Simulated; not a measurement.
# Al36H12C4 slab: relaxing the atoms and single point, part 2 of 2

Aim: for Al36H12C4 slab, 2 runs in a chain (relaxing the atoms and single point).

DFT PBE+D3(BJ), scalar-relativistic, plane waves, PAW. The steps go on from the part before.

## Step 3: Single point

It takes the final geometry of step 2.

The input, input.yaml:

```yaml
crystal:
  lattice:
    - [8.5913473914, 0.0, 0.0]
    - [4.2956736957, 7.4403250937, 0.0]
    - [0.0, 0.0, 29.0148057707]
  atoms:
    - { symbol: Al, position: [0.0, 0.0, 0.2067909759] }
    - { symbol: Al, position: [0.0, 0.3333333333, 0.2067909759] }
    - { symbol: Al, position: [0.0, 0.6666666667, 0.2067909759] }
    - { symbol: Al, position: [0.3333333333, 0.0, 0.2067909759] }
    - { symbol: Al, position: [0.3333333333, 0.3333333333, 0.2067909759] }
    - { symbol: Al, position: [0.3333333333, 0.6666666667, 0.2067909759] }
    - { symbol: Al, position: [0.6666666667, 0.0, 0.2067909759] }
    - { symbol: Al, position: [0.6666666667, 0.3333333333, 0.2067909759] }
    - { symbol: Al, position: [0.6666666667, 0.6666666667, 0.2067909759] }
    - { symbol: Al, position: [0.1111111111, 0.1111111111, 0.2873797831] }
    - { symbol: Al, position: [0.1111111111, 0.4444444444, 0.2873797831] }
    - { symbol: Al, position: [0.1111111111, 0.7777777778, 0.2873797831] }
    - { symbol: Al, position: [0.4444444444, 0.1111111111, 0.2873797831] }
    - { symbol: Al, position: [0.4444444444, 0.4444444444, 0.2873797831] }
    - { symbol: Al, position: [0.4444444444, 0.7777777778, 0.2873797831] }
    - { symbol: Al, position: [0.7777777778, 0.1111111111, 0.2873797831] }
    - { symbol: Al, position: [0.7777777778, 0.4444444444, 0.2873797831] }
    - { symbol: Al, position: [0.7777777778, 0.7777777778, 0.2873797831] }
    - { symbol: Al, position: [0.2221029588, 0.2221267392, 0.3651975933] }
    - { symbol: Al, position: [0.2220576959, 0.5559347477, 0.3652100466] }
    - { symbol: Al, position: [0.2221940454, 0.8889648233, 0.3654399829] }
    - { symbol: Al, position: [0.5558314892, 0.2221209207, 0.3652016265] }
    - { symbol: Al, position: [0.555599559, 0.555736507, 0.3653350695] }
    - { symbol: Al, position: [0.5556235754, 0.8888779941, 0.3654336396] }
    - { symbol: Al, position: [0.8889461625, 0.2221852866, 0.3653885057] }
    - { symbol: Al, position: [0.8887639986, 0.5557509957, 0.365367203] }
    - { symbol: Al, position: [0.8888845818, 0.8889347826, 0.3654615882] }
    - { symbol: Al, position: [-2.77001e-05, 5.69104e-05, 0.4449899634] }
    - { symbol: Al, position: [-7.87536e-05, 0.3334670078, 0.4447412674] }
    - { symbol: Al, position: [0.0002408524, 0.6664407987, 0.4449602493] }
    - { symbol: Al, position: [0.3333384989, 0.0001349442, 0.4448925974] }
    - { symbol: Al, position: [0.3332965429, 0.333454625, 0.4440298323] }
    - { symbol: Al, position: [0.3333880181, 0.6666010467, 0.4448525558] }
    - { symbol: Al, position: [0.6664348381, 0.0003123038, 0.4449824571] }
    - { symbol: Al, position: [0.6667026056, 0.3334280424, 0.4447223262] }
    - { symbol: Al, position: [0.6666771679, 0.6667325903, 0.4449703585] }
    - { symbol: C, position: [0.2446800487, 0.3317390998, 0.5728532375] }
    - { symbol: C, position: [0.4222983011, 0.3317455206, 0.572907303] }
    - { symbol: H, position: [0.1290274392, 0.469083296, 0.5725531595] }
    - { symbol: H, position: [0.2327817308, 0.2624616828, 0.5422785493] }
    - { symbol: H, position: [0.2318946678, 0.2631499595, 0.6033402311] }
    - { symbol: H, position: [0.5379523445, 0.1943977288, 0.5728216298] }
    - { symbol: H, position: [0.4347104479, 0.4004179343, 0.5422738037] }
    - { symbol: H, position: [0.4345637965, 0.4009404328, 0.6033341504] }
    - { symbol: C, position: [0.2444429335, 0.333375877, 0.7167808755] }
    - { symbol: C, position: [0.4222386874, 0.3333236039, 0.7167870008] }
    - { symbol: H, position: [0.1289917619, 0.470790892, 0.7165423951] }
    - { symbol: H, position: [0.2324129735, 0.264068014, 0.6863474594] }
    - { symbol: H, position: [0.2317106669, 0.2652759593, 0.7473826866] }
    - { symbol: H, position: [0.5376892655, 0.1959088231, 0.7165344592] }
    - { symbol: H, position: [0.4342648898, 0.402688785, 0.6863654746] }
    - { symbol: H, position: [0.4349761274, 0.4013660968, 0.7474003444] }
  defects:
    - { substitution: { at: 36, symbol: C_h } }
    - { substitution: { at: 37, symbol: C_h } }
    - { substitution: { at: 44, symbol: C_h } }
    - { substitution: { at: 45, symbol: C_h } }
scf:
  occupations: { method: gaussian, width: 0.1 }
output:
  forces: true
  stress: false
  core_levels:
    shells: { C_h: "1s" }
    counted_from: fermi_level
    add_spin: always
hamiltonian:
  xc: pbe
  dispersion: d3bj
efield:
  axis: 3
  dipole_correction: true
kpoints:
  mp_grid: { grid: [5, 5, 1] }
```

Run with:

```
$ dft run input.yaml --threads 8 --pin off --max-ram 20480MiB --backend cpu --events-out ev --progress --plain --runs-dir out
```

Output (excerpt; [...] marks lines left out):

```text
Warning: RAYON_NUM_THREADS=8 ignored (pool sized by the plan → 8); use --threads N
[...]
Pseudopotentials: kind: paw
Pseudopotential: Al, paw, valence charge 3, recommended cutoff 420 eV (normal), Al.paw
Pseudopotential: C, paw, valence charge 4, recommended cutoff 420 eV (normal), C.paw
Pseudopotential: H, paw, valence charge 1, recommended cutoff 420 eV (normal), H.paw
Functional definition: PBE
[...]
Crystal: 52 atoms, lattice volume = 1854.697 Å³
Basis set: ecut = 420 eV, 36331 PW (Γ), exchange–correlation on 120×120×400 points (8 copies of the dense FFT grid, shifted against one another)
Bands: 120, of which v1, the nominal top of the filled ones, is band 68 counted from 1 (67 counted from 0)
Symmetry: 1 space group operations
Space group: P1 (ITA 1), of the structure as read, at distance tolerance 1.2e-4 Å
k-points: 13 of 25 (time reversal used)
[...]
WARN: efield: at this solve's end the planar-averaged density reaches 4.87e-5 e/Å³ inside the ramp window [0.8926, 0.0616] (bound 1e-5 e/Å³); the window's nearer edge stands 4.21 Å from this solve's nearest atom along the axis. Its work functions, free energy, forces, stress, dipole, [...]
  atom   3  Al      0.00152395    -0.00001503     0.08923764
  atom   4  Al     -0.00069971     0.00148024     0.08829366
  atom   5  Al     -0.00033175    -0.00042471     0.09227077
  atom   6  Al     -0.00122510     0.00020525     0.08904010
  atom   7  Al      0.00059229     0.00139828     0.08859136
  atom   8  Al      0.00015186    -0.00128917     0.08937001
[...]
--- Band table (eV; the first three rows and the last of 13) ---
[...]
--- Core levels from the Fermi level (as output.core_levels.counted_from types it; a hole's nearest image at 8.6 Å) ---
  the holes have spin, as output.core_levels.add_spin types it
  atom         alike  shell      binding/eV   shift/eV difference/eV images/eV   SCF
  C_h 36           1     1s         284.446     -1.002       284.446         –    22
  C_h 37           1     1s         284.443     -1.005       284.443         –    21
  C_h 44           1     1s         285.448     +0.000       285.448         –    34
  C_h 45           1     1s         285.448     +0.000       285.448         –    33
  the dataset of C_h with a 1s hole: scattering error 0.003 eV (0.001 eV in the local channel); free atom: scalar-relativistic, large and small components
  C_h 36 1s: stability_check_not_made
  C_h 37 1s: stability_check_not_made
```

Run time: 22 min. Hardware: 8 threads of Intel Xeon Platinum 8259CL at 2.50GHz (Skylake/Cascade Lake), shared host; peak memory 10 GiB.

## Step 4: Results

What follows sums up all 2 parts.

| step | energy above the lowest (eV) | gap on the mesh (eV) | time |
| --- | --- | --- | --- |
| 2 | 0.000 | 0.00 | 2.9 min |
| 3 | 0.000 | 0.00 | 22 min |

**Reading.** The values hold for the settings typed; their convergence was not tested in this session.
